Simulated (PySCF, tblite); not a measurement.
# C2H14GaN3Si2: geometry, infrared bands and NMR shifts

What infrared bands and NMR shifts should C2H14GaN3Si2 (`C[NH][Ga]([NH]C)[N]([SiH3])[SiH3]`) show?

The runs use tblite 0.8.0 and PySCF 2.14.0, with density-fitted response routines of our own; the level of theory stands in each step. All values are computed, except where a source is named. Atoms are numbered from 0 throughout.

**1. The molecule as given**

22 atoms, charge 0, multiplicity 1; geometry from: force field or distance geometry start.

Bonds of the start (Å): C0–N1 1.47, N1–Ga2 2.11, Ga2–N3 2.13, N3–C4 1.44, Ga2–N5 2.06, N5–Si6 1.78, N5–Si7 1.79, C0–H8 1.12, C0–H9 1.11, C0–H10 1.11, N1–H11 1.06, N3–H12 1.06, C4–H13 1.13, C4–H14 1.12, C4–H15 1.10, Si6–H16 1.48, Si6–H17 1.46, Si6–H18 1.48, Si7–H19 1.45, Si7–H20 1.47, Si7–H21 1.47.

**2. Relaxing the molecule with GFN2-xTB**

The job: settings as JSON, then the geometry in Å.

```
{"job": {"kind": "relax", "xc": "GFN2-xTB", "basis": "xTB"}, "charge": 0, "multiplicity": 1}
C     -1.996800    -2.272200     0.290600
N     -2.512100    -0.908200     0.116100
Ga    -0.705700     0.120000     0.493300
N     -0.778700     2.033500     1.418100
C     -0.825300     2.677900     0.132800
N      1.056700    -0.825400     0.005800
Si     2.469100     0.111600     0.565500
Si     1.276200    -1.019600    -1.765100
H     -2.472700    -2.768100     1.176000
H     -2.315000    -2.876300    -0.588400
H     -0.903700    -2.291500     0.453000
H     -2.799200    -0.562800     1.077700
H      0.153100     2.147000     1.900300
H      0.063700     2.381600    -0.493700
H     -1.727100     2.307900    -0.412100
H     -0.881200     3.775600     0.204600
H      3.479800     0.095200    -0.510900
H      2.153800     1.516100     0.807400
H      3.072600    -0.444600     1.802100
H      0.082700    -1.541900    -2.403400
H      2.407700    -1.929800    -1.994200
H      1.691700     0.293400    -2.276200
```

Command:

```sh
OMP_NUM_THREADS=1 python probes_run.py task.json out
```

This one command runs all jobs of the session in turn.

Standard output:

```text
step      E/eV     max force
  0    -675.50608    2.460
  1    -675.74411    1.821
  2    -675.99869    1.436
  3    -676.20007    1.108
  4    -676.35175    1.183
  5    -676.48781    1.083
  6    -676.61950    1.174
  7    -676.71072    0.989
  8    -676.80623    0.914
  9    -676.86017    0.549
 10    -676.89910    0.552
 11    -676.93093    0.634
 12    -676.96308    0.538
 13    -676.98948    0.514
 14    -677.01847    0.432
 15    -677.04026    0.399
 16    -677.06308    0.411
 17    -677.08316    0.503
 18    -677.10373    0.430
 19    -677.12023    0.307
 20    -677.13297    0.223
 21    -677.14248    0.219
 22    -677.15116    0.230
 23    -677.15849    0.279
 24    -677.16545    0.341
 25    -677.17057    0.178
 26    -677.17597    0.156
 27    -677.17872    0.183
 28    -677.18270    0.128
 29    -677.18533    0.118
 30    -677.18817    0.124
 31    -677.19116    0.172
 32    -677.19431    0.163
 33    -677.19669    0.109
 34    -677.19868    0.104
 35    -677.20083    0.156
 36    -677.20338    0.182
 37    -677.20614    0.155
 38    -677.20873    0.114
 39    -677.21108    0.126
 40    -677.21355    0.150
 41    -677.21654    0.125
 42    -677.21997    0.154
 43    -677.22352    0.128
 44    -677.22680    0.156
 45    -677.22954    0.141
 46    -677.23176    0.118
 47    -677.23382    0.130
 48    -677.23624    0.102
 49    -677.23898    0.113
 50    -677.24117    0.156
 51    -677.24267    0.136
 52    -677.24453    0.099
 53    -677.24672    0.080
 54    -677.24827    0.082
 55    -677.24991    0.092
 56    -677.25130    0.093
 57    -677.25309    0.111
 58    -677.25485    0.100
 59    -677.25614    0.073
 60    -677.25704    0.071
 61    -677.25798    0.078
 62    -677.25912    0.096
 63    -677.26029    0.078
 64    -677.26142    0.074
 65    -677.26258    0.087
 66    -677.26417    0.136
 67    -677.26620    0.148
 68    -677.27078    0.131
 69    -677.27317    0.111
 70    -677.27830    0.169
 71    -677.28425    0.192
 72    -677.28675    0.229
 73    -677.28979    0.080
 74    -677.29089    0.082
 75    -677.29268    0.109
 76    -677.29378    0.096
 77    -677.29545    0.086
 78    -677.29647    0.068
 79    -677.29765    0.058
 80    -677.29886    0.082
 81    -677.30024    0.104
 82    -677.30162    0.124
 83    -677.30324    0.106
 84    -677.30484    0.118
 85    -677.30687    0.093
 86    -677.30851    0.113
 87    -677.31098    0.111
 88    -677.31345    0.126
 89    -677.31044    0.317
 90    -677.31715    0.093
 91    -677.31849    0.075
 92    -677.32161    0.128
 93    -677.32298    0.110
 94    -677.32497    0.065
 95    -677.32568    0.060
 96    -677.32664    0.061
 97    -677.32736    0.052
 98    -677.32817    0.064
 99    -677.32891    0.055
100    -677.32965    0.065
101    -677.33053    0.058
102    -677.33150    0.065
103    -677.33246    0.061
104    -677.33329    0.088
105    -677.33420    0.063
106    -677.33539    0.079
107    -677.33630    0.104
108    -677.33743    0.103
109    -677.33831    0.096
110    -677.33918    0.072
111    -677.33981    0.088
112    -677.34071    0.058
113    -677.34184    0.070
114    -677.34271    0.077
115    -677.34343    0.054
116    -677.34407    0.046
117    -677.34471    0.044
118    -677.34519    0.045
119    -677.34568    0.053
120    -677.34616    0.042
121    -677.34662    0.048
122    -677.34702    0.041
123    -677.34738    0.038
124    -677.34771    0.037
125    -677.34805    0.042
126    -677.34842    0.041
127    -677.34890    0.049
128    -677.34938    0.051
129    -677.34981    0.050
130    -677.35017    0.046
131    -677.35050    0.063
132    -677.35081    0.073
133    -677.35112    0.070
134    -677.35147    0.065
135    -677.35189    0.044
136    -677.35230    0.033
137    -677.35266    0.037
138    -677.35301    0.040
139    -677.35338    0.049
140    -677.35373    0.045
141    -677.35409    0.042
142    -677.35441    0.036
143    -677.35474    0.034
144    -677.35499    0.034
145    -677.35523    0.031
146    -677.35540    0.029
147    -677.35557    0.032
148    -677.35573    0.033
149    -677.35592    0.026
150    -677.35614    0.031
151    -677.35644    0.044
152    -677.35681    0.057
153    -677.35726    0.059
154    -677.35769    0.058
155    -677.35816    0.035
156    -677.35851    0.051
157    -677.35878    0.046
158    -677.35898    0.027
159    -677.35915    0.037
160    -677.35930    0.042
161    -677.35946    0.032
162    -677.35961    0.030
163    -677.35977    0.029
164    -677.35993    0.035
165    -677.36007    0.032
166    -677.36016    0.020
167    -677.36023    0.019
168    -677.36029    0.021
169    -677.36038    0.027
170    -677.36048    0.022
171    -677.36057    0.019
172    -677.36066    0.020
173    -677.36076    0.026
174    -677.36086    0.023
175    -677.36097    0.029
176    -677.36106    0.023
177    -677.36116    0.026
178    -677.36125    0.030
179    -677.36137    0.031
180    -677.36151    0.039
181    -677.36168    0.034
182    -677.36186    0.035
183    -677.36205    0.031
184    -677.36222    0.034
185    -677.36237    0.031
186    -677.36248    0.019
187    -677.36256    0.018
188    -677.36264    0.021
189    -677.36273    0.021
190    -677.36285    0.025
191    -677.36302    0.034
192    -677.36323    0.035
193    -677.36344    0.046
194    -677.36362    0.044
195    -677.36376    0.029
196    -677.36387    0.025
197    -677.36396    0.022
198    -677.36405    0.024
199    -677.36415    0.029
200    -677.36426    0.032
201    -677.36437    0.028
202    -677.36447    0.026
203    -677.36453    0.017
204    -677.36458    0.019
205    -677.36463    0.015
206    -677.36472    0.020
207    -677.36482    0.027
208    -677.36499    0.028
209    -677.36519    0.033
210    -677.36539    0.037
211    -677.36556    0.025
212    -677.36570    0.026
213    -677.36583    0.027
214    -677.36599    0.039
215    -677.36617    0.042
216    -677.36636    0.031
217    -677.36657    0.034
218    -677.36681    0.039
219    -677.36710    0.049
220    -677.36742    0.047
221    -677.36771    0.055
222    -677.36787    0.039
223    -677.36818    0.037
224    -677.36849    0.044
225    -677.36883    0.043
226    -677.36905    0.039
227    -677.36923    0.027
228    -677.36935    0.016
229    -677.36941    0.017
230    -677.36945    0.015
231    -677.36948    0.013
232    -677.36951    0.012
233    -677.36954    0.011
234    -677.36958    0.016
235    -677.36963    0.018
236    -677.36970    0.018
237    -677.36979    0.020
238    -677.36988    0.022
239    -677.36998    0.020
240    -677.37008    0.018
241    -677.37019    0.021
242    -677.37032    0.026
243    -677.37045    0.024
244    -677.37057    0.023
245    -677.37070    0.026
246    -677.37084    0.028
247    -677.37101    0.028
248    -677.37117    0.030
249    -677.37131    0.027
250    -677.37142    0.024
251    -677.37152    0.019
252    -677.37161    0.019
253    -677.37171    0.020
254    -677.37180    0.025
255    -677.37190    0.025
256    -677.37203    0.027
257    -677.37220    0.026
258    -677.37240    0.022
259    -677.37254    0.021
260    -677.37265    0.022
261    -677.37275    0.024
262    -677.37286    0.021
263    -677.37294    0.019
264    -677.37301    0.020
265    -677.37307    0.021
266    -677.37315    0.023
267    -677.37322    0.019
268    -677.37327    0.013
269    -677.37330    0.011
270    -677.37333    0.010
271    -677.37336    0.009
```

The steps of the relaxation: (not every step is listed)

```tsv
step	energy from step 0 (eV)	largest force (eV/Å)
0	0.0000	2.4604
1	-0.2380	1.8208
2	-0.4926	1.4358
3	-0.6940	1.1081
4	-0.8457	1.1832
5	-0.9817	1.0831
6	-1.1134	1.1738
7	-1.2046	0.9893
8	-1.3002	0.9139
33	-1.6906	0.1091
58	-1.7488	0.0998
83	-1.7972	0.1063
108	-1.8314	0.1029
133	-1.8450	0.0705
158	-1.8529	0.0272
183	-1.8560	0.0312
208	-1.8589	0.0284
233	-1.8635	0.0114
258	-1.8663	0.0221
266	-1.8671	0.0230
267	-1.8671	0.0194
268	-1.8672	0.0127
269	-1.8672	0.0114
270	-1.8673	0.0104
271	-1.8673	0.0094
```

Close pairs (by a distance rule), those that changed most:

```tsv
bond	before (Å)	after (Å)	change (Å)
Ga2–N3	2.127	1.855	-0.272
N1–Ga2	2.112	1.854	-0.259
Ga2–N5	2.059	1.886	-0.173
N5–Si7	1.795	1.734	-0.061
N5–Si6	1.785	1.734	-0.051
N1–H11	1.061	1.016	-0.046
N3–H12	1.055	1.016	-0.040
C4–H13	1.127	1.096	-0.032
```

The end geometry stands in the next job.

**3. Vibrational analysis with GFN2-xTB**

The job: settings as JSON, then the geometry in Å.

```
{"job": {"kind": "ir", "xc": "GFN2-xTB", "basis": "xTB"}, "charge": 0, "multiplicity": 1}
C     -1.732050    -2.605219     0.472999
N     -1.885499    -1.187032     0.783942
Ga    -0.662519     0.135163     0.346073
N     -1.172453     1.856708     0.811063
C     -0.350454     3.049830     0.630221
N      0.981795    -0.246191    -0.495194
Si     2.434918     0.442118     0.153834
Si     0.988892    -1.179927    -1.956598
H     -2.129157    -3.213333     1.293686
H     -2.238676    -2.900575    -0.452647
H     -0.668664    -2.826276     0.363924
H     -2.861531    -0.910300     0.737918
H     -1.731450     1.929842     1.655839
H      0.220230     3.318461     1.525946
H      0.356257     2.869841    -0.181880
H     -0.983468     3.901009     0.355495
H      3.464631    -0.602688     0.195864
H      2.895635     1.558599    -0.687571
H      2.119640     0.922708     1.511551
H     -0.416370    -1.434734    -2.318973
H      1.702985    -2.445531    -1.729800
H      1.656895    -0.413087    -3.016542
```

Standard output:

```text
mode    cm-1     km/mol
  1      26.4      0.12
  2      54.1      1.88
  3      61.1      0.70
  4      78.4      2.25
  5      86.7      4.38
  6      90.7      1.35
  7      94.8      6.28
  8     114.9      0.13
  9     120.9      5.58
 10     132.4      2.16
 11     158.3      4.99
 12     161.6      1.41
 13     164.4     22.20
 14     236.5     12.27
 15     240.4     21.71
 16     327.5      1.47
 17     393.6     57.07
 18     403.2     91.85
 19     530.5     26.32
 20     541.0     49.40
 21     557.7      3.49
 22     564.1     43.40
 23     569.1     25.18
 24     587.4    139.79
 25     761.0      7.23
 26     771.1    206.71
 27     774.2    173.97
 28     782.4    120.69
 29     797.1    574.89
 30     797.5    189.61
 31     829.8    706.77
 32     994.7    390.22
 33    1010.8     76.07
 34    1019.4      4.33
 35    1076.1     90.87
 36    1078.0      3.45
 37    1102.0     12.95
 38    1103.0      0.61
 39    1284.7     12.70
 40    1294.2     11.56
 41    1410.9      3.70
 42    1412.3      0.02
 43    1476.9      5.49
 44    1477.2      7.14
 45    1491.4      6.28
 46    1492.0      2.74
 47    2134.5    312.80
 48    2144.6    246.26
 49    2161.9    135.00
 50    2175.5    309.39
 51    2195.0    418.90
 52    2208.9    448.02
 53    2900.5     53.50
 54    2902.9     59.89
 55    2924.0     99.54
 56    2926.1     66.84
 57    2976.8     31.51
 58    2978.5     15.28
 59    3330.5      1.76
 60    3332.3     11.97
```

The strongest bands and the atoms that carry them (share of the mass-weighted mode):

```tsv
cm⁻¹	km/mol	atoms
797	574.9	H16 25 %, H17 23 %, H18 14 %, N5 11 %
830	706.8	N5 19 %, Si6 12 %, Si7 12 %, H19 11 %
995	390.2	N5 76 %
2134	312.8	H18 87 %
2145	246.3	H19 88 %
2176	309.4	H20 86 %
2195	418.9	H21 89 %
2209	448.0	H16 89 %
```

**4. NMR shieldings: PBE0/pcSseg-1**

Settings changed since step 3:

```diff
@@ -1,2 +1,2 @@
-{"job": {"kind": "ir", "xc": "GFN2-xTB", "basis": "xTB"}, "charge": 0, "multiplicity": 1}
+{"job": {"kind": "nmr", "xc": "PBE0", "basis": "pcSseg-1"}, "charge": 0, "multiplicity": 1}
 C     -1.732050    -2.605219     0.472999
```

Method: GIAO PBE0/pcSseg-1 NMR shielding, non-relativistic, gas phase.

Standard output:

```text
coarse grid: 80568 points
cycle   1  E = -2751.5905009271  dE = -1.649e-01  |g| = 1.163e+00  |ddm| = 4.339e+00
cycle   2  E = -2751.3720065320  dE =  2.185e-01  |g| = 1.587e+00  |ddm| = 1.678e+00
cycle   3  E = -2751.7489272380  dE = -3.769e-01  |g| = 1.640e-01  |ddm| = 1.177e+00
cycle   4  E = -2751.7539177138  dE = -4.990e-03  |g| = 7.070e-02  |ddm| = 1.661e-01
cycle   5  E = -2751.7546884090  dE = -7.707e-04  |g| = 1.916e-02  |ddm| = 6.371e-02
cycle   6  E = -2751.7547613571  dE = -7.295e-05  |g| = 5.815e-03  |ddm| = 1.874e-02
cycle   7  E = -2751.7547678661  dE = -6.509e-06  |g| = 9.344e-04  |ddm| = 4.763e-03
final grid: 167744 points
cycle   8  E = -2751.7547514256  dE =  3.363e-08  |g| = 1.220e-03  |ddm| = 2.822e-03
cycle   9  E = -2751.7547509578  dE =  4.679e-07  |g| = 1.947e-03  |ddm| = 2.579e-03
cycle  10  E = -2751.7547517402  dE = -7.825e-07  |g| = 2.201e-04  |ddm| = 1.553e-03
cycle  11  E = -2751.7547517512  dE = -1.097e-08  |g| = 4.462e-05  |ddm| = 2.387e-04
cycle  12  E = -2751.7547517515  dE = -2.819e-10  |g| = 3.734e-06  |ddm| = 2.954e-05
converged SCF energy = -2751.7547517515

GIAO shielding tensors (ppm)
atom      isotropic    diamagn.    paramagn.     s11        s22        s33       span
  0 C      149.982     243.741     -93.758    125.396    141.225    183.327     57.931
  1 N      228.015     327.068     -99.054    204.729    221.139    258.176     53.447
  2 Ga    1397.112    2646.650   -1249.538   1229.255   1440.851   1521.231    291.977
  3 N      226.855     326.989    -100.134    203.815    219.049    257.702     53.887
  4 C      149.857     243.903     -94.046    125.511    140.751    183.309     57.798
  5 N      271.182     335.500     -64.317    235.991    286.442    291.114     55.122
  6 Si     399.853     881.146    -481.293    354.633    372.185    472.740    118.108
  7 Si     400.440     881.154    -480.714    355.263    373.171    472.886    117.622
  8 H       28.554      27.445       1.109     22.854     26.248     36.559     13.705
  9 H       28.554      29.002      -0.448     23.798     25.914     35.951     12.153
 10 H       28.721      31.347      -2.627     23.618     28.827     33.716     10.098
 11 H       30.839      34.144      -3.305     21.501     30.279     40.736     19.235
 12 H       30.810      34.133      -3.323     21.489     30.244     40.698     19.209
 13 H       28.534      29.093      -0.559     23.812     25.898     35.891     12.079
 14 H       28.695      31.486      -2.791     23.591     28.861     33.632     10.041
 15 H       28.546      27.523       1.023     22.848     26.260     36.529     13.681
 16 H       26.724      29.563      -2.838     23.014     24.432     32.726      9.712
 17 H       26.615      29.808      -3.193     23.060     24.400     32.384      9.324
 18 H       26.736      31.125      -4.389     22.546     25.843     31.819      9.272
 19 H       26.750      31.177      -4.427     22.422     26.158     31.669      9.247
 20 H       26.643      29.726      -3.083     23.105     24.282     32.542      9.436
 21 H       26.724      29.601      -2.877     22.953     24.405     32.814      9.861
```

Run time: 2.4 min. Hardware: 1 thread of Arm Neoverse N1, shared host; peak memory 1.2 GiB.

Shifts follow as δ = σ(reference) − σ, with reference shieldings (ppm) from runs at the same level and on the same kind of geometry: ¹H TMS 31.72, ¹³C TMS 186.9, ²⁹Si TMS 349.2, ¹⁵N NH3 267.7. The references are single molecules in the gas phase, so shifts against H2O, NH3, PH3, H3PO4 or CFCl3 are not on the usual liquid scales and can be off by tens of ppm. Atoms listed in one row are averaged.

```tsv
atoms	environment	σ (ppm)	δ (ppm)
C0, C4	methyl carbon bonded to N	149.9	37.0
H16, H17, H18, H19, H20, H21	hydrogen on a silicon bonded to N	26.70	5.02
H8, H9, H10, H13, H14, H15	hydrogen on a methyl carbon bonded to N	28.60	3.12
H11, H12	hydrogen on a nitrogen bonded to C, Ga	30.82	0.89
N1, N3	nitrogen bonded to C, Ga, H	227.4	40.3
N5	nitrogen bonded to Ga, 2 Si	271.2	-3.5
Ga2	Ga bonded to 3 N	1397	–
Si6, Si7	silicon bonded to N, 3 H	400.1	-51.0
```

Charges from the same density, by scheme (e):

```tsv
atoms	Mulliken	IAO	Hirshfeld	ESP fit
C0, C4	-0.09	-0.29	-0.08	0.17
N1, N3	-0.78	-0.63	-0.28	-0.82
Ga2	1.23	0.87	0.53	0.75
N5	-1.18	-1.00	-0.39	-0.33
Si6, Si7	0.63	0.74	0.33	0.42
```

Mayer bond orders: C0–N1 0.97, N1–Ga2 0.94, Ga2–N3 0.94, N3–C4 0.97, Ga2–N5 0.68, N5–Si6 0.93, N5–Si7 0.93.

The fields below are evaluated on a grid from the run's orbitals.

Frontier orbitals at PBE0/pcSseg-1, with the share of their density that lies nearest to each atom:

```tsv
orbital	energy (eV)	lies on
HOMO	-6.25	N1, N3 about 35 % each
LUMO	-0.45	Ga2 18 %; N5 10 %; 4 H atoms about 6 % each
```

ELF in a plane through or near 8 of the atoms.

Ten even steps from ' ' (0.00) to '@' (1.00):
```
                                                        
                                                        
                                    ....                
              ==++--..          ::%%@@@@##..            
          ..%%@@@@@@##::      ..%%@@@@@@@@##            
          ==@@@@@@@@@@==..  ..::%%@@@@@@@@##            
          --@@@@@@@@%%--==++++==--%%@@@@%%::            
            ..++%%##--==%%####%%==::::..                
                    ..++##----##==..                    
            ::==::    ..++####++..    --++--            
          ::==**++..  ::..++++..::....++**++==..        
        --%%%%++====++**..****..****++==++%%%%==        
        ::##%%++**%%==##**....++##==####++%%##::        
          ::==----****##++....--****##--::--::          
                ..%%@@@@==    ::%%@@@@--                
                ..##@@%%==    ..##@@%%::                
                  ..::::          ....                  
                                                        
                                                        
                                                        
```
The map spans 12.2 Å across and 11.2 Å up, centred on the molecule. Atoms in the plane (x, y in Å): N1 (1.6, -1.7), Ga2 (0.0, -0.8), N3 (-1.5, -1.8), N5 (0.0, 1.1), H11 (1.6, -2.6), H12 (-1.5, -2.7), H17 (-2.3, 2.5), H20 (2.0, 2.8).

On the surface of density 0.002 e/bohr³ the electrostatic potential runs from -1.16 V near N3 to 1.37 V near Ga2.

**5. What came out**

```
                                                                quantity                 value
                               strongest single infrared mode (GFN2-xTB)  830 cm⁻¹, 707 km/mol
                                            zero-point energy (GFN2-xTB)         97.0 kcal/mol
 ¹³C shifts against TMS (PBE0/pcSseg-1, means over atoms taken as alike)              37.0 ppm
  ¹H shifts against TMS (PBE0/pcSseg-1, means over atoms taken as alike)  5.02, 3.12, 0.89 ppm
 ¹⁵N shifts against NH3 (PBE0/pcSseg-1, means over atoms taken as alike)        40.3, -3.5 ppm
²⁹Si shifts against TMS (PBE0/pcSseg-1, means over atoms taken as alike)             -51.0 ppm
                                        shieldings of Ga (PBE0/pcSseg-1)        Ga2 1397.1 ppm
                                   surface potential, least and greatest    -1.16 V and 1.37 V
```

Over 271 steps the energy fell by 1.867 eV; of the close pairs, Ga2–N3 changed most, 2.127 to 1.855 Å. No mode is imaginary among the 60: a minimum at this level. The strongest single mode, at 830 cm⁻¹, has its largest shares on N5, Si6, Si7 and H19 (the list is cut at 4 atoms). Unscaled tight-binding wavenumbers are off by several per cent, some by more. Its intensities can rank the bands wrongly. At PBE0/pcSseg-1: The largest span, 292 ppm, is at Ga2, where the paramagnetic term is -1250 ppm. At PBE0/pcSseg-1, counted by nearest atom on the grid, the HOMO lies on N1, N3 about 35 % each, the LUMO on Ga2 18 %; N5 10 %. Spin-orbit coupling is left out, which matters for shieldings and couplings at and beside the heavy atoms.
